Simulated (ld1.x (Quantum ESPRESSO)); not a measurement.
# Probing ld1.x with odd inputs (Ce, PAW), part 2 of 2

Aim: generate and test a potential, then make single odd or senseless changes to its input and see how the program answers each.

ld1.x (Quantum ESPRESSO) 7.5; PBEsol, scalar-relativistic. Earlier steps stand in the parts before.

### Step 4. Does it scatter like the atom?

Taken from the files of the generation run. The phase is arctan(r·u′/u) with u = r·R, unwrapped, with energies in Ry. A pole is an energy at which the radial function vanishes at the test radius. The pseudo phase is shifted by a multiple of π to meet the all-electron one at the reference energy. Levels narrower than the energy grid can be missing from the poles. Left out: s, where the overlap operator is not positive , so their phases aren't trusted. The last column is the largest difference on the grid between −1 and +1 Ry.

| channel | radius (bohr) | reference (Ry) | poles AE | poles PS | window around the reference with phases within 0.05 rad (Ry) | largest difference near zero (rad) |
| --- | --- | --- | --- | --- | --- | --- |
| p | 3.52 | -1.17 | -3.32, 0.72 | -2.06, 0.73 | -2.0 to 2.9 | 0.001 |
| d | 3.52 | -1.74 | -1.45, 2.41 | -1.45, 2.37 | below 3.9 | 0.004 |
| f | 3.52 | -2.11 | -2.09, 0.70, 4.80 | -2.09, 0.70, 4.59 | below 2.3 | 0.000 |

Phases (rad) along the scan:

| E (Ry) | d AE | d PS | p AE | p PS |
| --- | --- | --- | --- | --- |
| -4.00 | 1.387 | 1.387 | 1.355 | 1.394 |
| -3.52 | 1.364 | 1.364 | 1.149 | 1.371 |
| -3.04 | 1.326 | 1.326 | -1.743 | 1.339 |
| -2.56 | 1.249 | 1.249 | -1.819 | 1.286 |
| -2.08 | 0.898 | 0.898 | -1.909 | 0.038 |
| -1.60 | -1.445 | -1.445 | -2.108 | -2.104 |
| -1.12 | -1.707 | -1.707 | -2.927 | -2.926 |
| -0.64 | -1.850 | -1.850 | -4.226 | -4.226 |
| -0.16 | -2.124 | -2.124 | -4.539 | -4.539 |
| 0.32 | -3.315 | -3.319 | -4.654 | -4.654 |
| 0.80 | -4.322 | -4.324 | -4.722 | -4.721 |
| 1.28 | -4.546 | -4.548 | -4.775 | -4.773 |
| 1.76 | -4.639 | -4.641 | -4.830 | -4.826 |
| 2.24 | -4.696 | -4.699 | -4.907 | -4.898 |
| 2.72 | -4.740 | -4.745 | -5.068 | -5.040 |
| 3.20 | -4.782 | -4.793 | -5.728 | -5.584 |
| 3.68 | -4.832 | -4.862 | -7.268 | -7.215 |
| 4.16 | -4.912 | -5.037 | -7.608 | -7.607 |
| 4.64 | -5.102 | -6.875 | -7.716 | -7.723 |

### Step 5. Plane-wave convergence, by spherical Bessel functions

A separate test, outside the generator: the pseudo-atom's Hamiltonian at the reference potential is diagonalised in spherical Bessel functions j_l(qr) that vanish at 20 bohr, with q² up to the cutoff.

No cutoffs are read. The overlap operator is not positive in s (lowest eigenvalue -0.151), so the test is not defined there. Ghost test: ghost states, bound below the all-electron valence or empty levels of the same l: p at -77.9 eV, p at -28.1 eV (s not tested).

### Step 6. Changed on purpose: rel changed from 1 to 2

Contents of Ce.in:

```
 &input
   title='Ce', zed=58., rel=2, dft='PBESOL', iswitch=3,
   config='[Xe] 4f1 5d0 6s0 6p0',
   nld=4, rlderiv=3.50, eminld=-4.0, emaxld=5.0, deld=0.02
 /
 &inputp
   pseudotype=3, lpaw=.true., tm=.true., lloc=-1, rcloc=1.15,
   nlcc=.true., rcore=1.30,
   which_augfun='PSQ', rmatch_augfun=0.95,
   file_pseudopw='Ce.UPF', file_wfcaegen='ae.wfc', file_wfcncgen='nc.wfc', file_beta='beta', file_chi='chi', file_wfcusgen='us.wfc'
 /
8
6S  1  0   0.00   0.00  2.55  2.75  0.0
6S  1  0   0.00  -0.15  2.55  2.75  0.0
6P  2  1   0.00   0.00  2.85  3.20  0.0
6P  2  1   0.00  -0.10  2.85  3.20  0.0
5D  3  2   0.00   0.00  1.55  2.10  0.0
5D  3  2   0.00  -0.70  1.55  2.10  0.0
4F  4  3   1.00   0.00  1.15  1.55  0.0
4F  4  3   0.00   0.20  1.15  1.55  0.0
 &test
   configts(1)='4f1 5d0 6s0 6p0'
 /
```

On the command line:

```
$ ld1.x < Ce.in > Ce.out
```

The output, Ce.out (without the banner and most projector matrices):

```text
[... the first 286 lines are left out ...]
     2 1 1.5 6P   1( 0.00)       -1.15775       -1.15775        0.00000

     eps = 4.2E-16  iter =  3

     Etot =  -17720.994702 Ry,   -8860.497351 Ha, -241106.415744 eV
     Etotps =  -412.286865 Ry,    -206.143433 Ha,   -5609.448570 eV

     Ekin =      26.495173 Ry,      13.247586 Ha,     360.485189 eV
     Encl =     -27.578172 Ry,     -13.789086 Ha,    -375.220150 eV
     Ehrt =       0.879946 Ry,       0.439973 Ha,      11.972276 eV
     Ecxc =    -412.083812 Ry,    -206.041906 Ha,   -5606.685886 eV
     (Ecc =     -14.832188 Ry,      -7.416094 Ha,    -201.802196 eV)

     ---------------------- End of pseudopotential test ----------------------
```

It took 1.3 s on 1 thread, shared host.

The program runs through. The occupied levels of its test differ from the all-electron ones by at most 0.00001 Ry, against 0.00000 Ry before the change. Levels of the reference alone can't show what the change does to scattering or transferability.

### Step 7. Odd change: augmentation radius set to 0.25 bohr

Contents of Ce.in:

```
 &input
   title='Ce', zed=58., rel=1, dft='PBESOL', iswitch=3,
   config='[Xe] 4f1 5d0 6s0 6p0',
   nld=4, rlderiv=3.50, eminld=-4.0, emaxld=5.0, deld=0.02
 /
 &inputp
   pseudotype=3, lpaw=.true., tm=.true., lloc=-1, rcloc=1.15,
   nlcc=.true., rcore=1.30,
   which_augfun='PSQ', rmatch_augfun=0.25,
   file_pseudopw='Ce.UPF', file_wfcaegen='ae.wfc', file_wfcncgen='nc.wfc', file_beta='beta', file_chi='chi', file_wfcusgen='us.wfc'
 /
8
6S  1  0   0.00   0.00  2.55  2.75  0.0
6S  1  0   0.00  -0.15  2.55  2.75  0.0
6P  2  1   0.00   0.00  2.85  3.20  0.0
6P  2  1   0.00  -0.10  2.85  3.20  0.0
5D  3  2   0.00   0.00  1.55  2.10  0.0
5D  3  2   0.00  -0.70  1.55  2.10  0.0
4F  4  3   1.00   0.00  1.15  1.55  0.0
4F  4  3   0.00   0.20  1.15  1.55  0.0
 &test
   configts(1)='4f1 5d0 6s0 6p0'
 /
```

On the command line:

```
$ ld1.x < Ce.in > Ce.out
```

Output in Ce.out (without the banner and most projector matrices):

```text
     Program LD1 v.7.5
     [... all-electron run as in step 2 ...]


     --------------------- Generating PAW atomic setup --------------------

      Generating local potential from pseudized AE potential:
      Matching radius rcloc =   1.1500

      Local pseudo, rcloc= 1.150 Estimated cut-off energy=    18.12 Ry

      Computing core charge for nlcc:

       r > 1.30 : true rho core
       r < 1.30 : rho core = a sin(br)/r    a=   8.53  b=   1.73

      Integrated core pseudo-charge :  12.79
      Wfc-us  6S rcutus= 2.758  Estimated cut-off energy=    15.66 Ry
      Wfc-us  6S rcutus= 2.758  Estimated cut-off energy=     6.91 Ry
      Wfc-us  6P rcutus= 3.205  Estimated cut-off energy=     6.84 Ry
      Wfc-us  6P rcutus= 3.205  Estimated cut-off energy=     8.27 Ry
      Wfc-us  5D rcutus= 2.095  Estimated cut-off energy=    25.45 Ry
      Wfc-us  5D rcutus= 2.095  Estimated cut-off energy=    27.65 Ry
      Wfc-us  4F rcutus= 1.552  Estimated cut-off energy=    65.81 Ry
      Wfc-us  4F rcutus= 1.552  Estimated cut-off energy=   111.15 Ry

     Required augmentation: PSQ   radius:    0.250000

 %%%%%%%%%%%%%%%%%%%%%%%%%%%%%%%%%%%%%%%%%%%%%%%%%%%%%%%%%%%%%%%%%%%%%%%%%%%%%%
     Error in routine find_q (1):
     too many iterations
 %%%%%%%%%%%%%%%%%%%%%%%%%%%%%%%%%%%%%%%%%%%%%%%%%%%%%%%%%%%%%%%%%%%%%%%%%%%%%%

     stopping ...
```

It took 0.19 s on 1 thread, shared host.

The program stops during the generation: "find_q: too many iterations". The reason: no Bessel wave vectors were found that match the logarithmic derivative at the chosen radius.

### Step 8. Odd change: pseudotype changed from 3 to 1

Contents of Ce.in:

```
 &input
   title='Ce', zed=58., rel=1, dft='PBESOL', iswitch=3,
   config='[Xe] 4f1 5d0 6s0 6p0',
   nld=4, rlderiv=3.50, eminld=-4.0, emaxld=5.0, deld=0.02
 /
 &inputp
   pseudotype=1, lpaw=.true., tm=.true., lloc=-1, rcloc=1.15,
   nlcc=.true., rcore=1.30,
   which_augfun='PSQ', rmatch_augfun=0.95,
   file_pseudopw='Ce.UPF', file_wfcaegen='ae.wfc', file_wfcncgen='nc.wfc', file_beta='beta', file_chi='chi', file_wfcusgen='us.wfc'
 /
8
6S  1  0   0.00   0.00  2.55  2.75  0.0
6S  1  0   0.00  -0.15  2.55  2.75  0.0
6P  2  1   0.00   0.00  2.85  3.20  0.0
6P  2  1   0.00  -0.10  2.85  3.20  0.0
5D  3  2   0.00   0.00  1.55  2.10  0.0
5D  3  2   0.00  -0.70  1.55  2.10  0.0
4F  4  3   1.00   0.00  1.15  1.55  0.0
4F  4  3   0.00   0.20  1.15  1.55  0.0
 &test
   configts(1)='4f1 5d0 6s0 6p0'
 /
```

On the command line:

```
$ ld1.x < Ce.in > Ce.out
```

Output in Ce.out (without the banner and most projector matrices):

```text
     Program LD1 v.7.5

 %%%%%%%%%%%%%%%%%%%%%%%%%%%%%%%%%%%%%%%%%%%%%%%%%%%%%%%%%%%%%%%%%%%%%%%%%%%%%%
     Error in routine ld1_readin (1):
     PSQ requires pseudotype=3
 %%%%%%%%%%%%%%%%%%%%%%%%%%%%%%%%%%%%%%%%%%%%%%%%%%%%%%%%%%%%%%%%%%%%%%%%%%%%%%

     stopping ...
```

Run time: 0.01 s. Hardware: 1 thread, shared host.

The program refuses the input: "ld1_readin: PSQ requires pseudotype=3".

### Step 9. Changed on purpose: spin polarisation asked for in a generation

Contents of Ce.in:

```
 &input
   title='Ce', zed=58., rel=1, dft='PBESOL', iswitch=3, lsd=1,
   config='[Xe] 4f1 5d0 6s0 6p0',
   nld=4, rlderiv=3.50, eminld=-4.0, emaxld=5.0, deld=0.02
 /
 &inputp
   pseudotype=3, lpaw=.true., tm=.true., lloc=-1, rcloc=1.15,
   nlcc=.true., rcore=1.30,
   which_augfun='PSQ', rmatch_augfun=0.95,
   file_pseudopw='Ce.UPF', file_wfcaegen='ae.wfc', file_wfcncgen='nc.wfc', file_beta='beta', file_chi='chi', file_wfcusgen='us.wfc'
 /
8
6S  1  0   0.00   0.00  2.55  2.75  0.0
6S  1  0   0.00  -0.15  2.55  2.75  0.0
6P  2  1   0.00   0.00  2.85  3.20  0.0
6P  2  1   0.00  -0.10  2.85  3.20  0.0
5D  3  2   0.00   0.00  1.55  2.10  0.0
5D  3  2   0.00  -0.70  1.55  2.10  0.0
4F  4  3   1.00   0.00  1.15  1.55  0.0
4F  4  3   0.00   0.20  1.15  1.55  0.0
 &test
   configts(1)='4f1 5d0 6s0 6p0'
 /
```

On the command line:

```
$ ld1.x < Ce.in > Ce.out
```

The output, Ce.out (without the banner and most projector matrices):

```text
[... the first 111 lines are left out ...]
     2 1     6P   1( 0.00)       -1.17120       -1.17120        0.00000

     eps = 1.5E-16  iter =  3

     Etot =  -17711.532899 Ry,   -8855.766449 Ha, -240977.681355 eV
     Etotps =  -410.615346 Ry,    -205.307673 Ha,   -5586.706391 eV

     Ekin =      26.296596 Ry,      13.148298 Ha,     357.783418 eV
     Encl =     -27.373102 Ry,     -13.686551 Ha,    -372.430032 eV
     Ehrt =       0.876512 Ry,       0.438256 Ha,      11.925557 eV
     Ecxc =    -410.415352 Ry,    -205.207676 Ha,   -5583.985333 eV
     (Ecc =     -14.804098 Ry,      -7.402049 Ha,    -201.420008 eV)

     ---------------------- End of pseudopotential test ----------------------
```

Run time: 0.91 s. Hardware: 1 thread, shared host.

The program runs through. The occupied levels of its test differ from the all-electron ones by at most 0.00000 Ry, against 0.00000 Ry before the change. The energy of the pseudo-atom is unchanged too, so the change had no effect.

### Step 10. Results

This closing draws on all 2 parts.

The unchanged input:

| quantity | value |
| --- | --- |
| cutoffs | not determined |
| bound ghosts | p at -77.92 eV, p at -28.11 eV |
| configuration tests | no usable energy difference |
| largest phase difference near zero energy, channels read | 0.004 rad |
| lowest eigenvalue of the overlap (Bessel basis) | -0.151 (s) |
| density cutoff estimated by the generator | 589 Ry |

| odd change | end |
| --- | --- |
| rel changed from 1 to 2 | ran through |
| augmentation radius set to 0.25 bohr | stopped |
| pseudotype changed from 3 to 1 | refused |
| spin polarisation asked for in a generation | ran through |

The unchanged input by itself. A bound ghost (p) makes it unfit for use: electrons can fall into a state that the atom doesn't have. The overlap operator is not positive definite in s, so a plane-wave run would break down once the basis is large enough. The test run broke off, so later configurations gave nothing; no test gave an energy difference. No cutoffs are read.

2 of the 4 changed inputs ran to the end; their files were not put through the further tests.
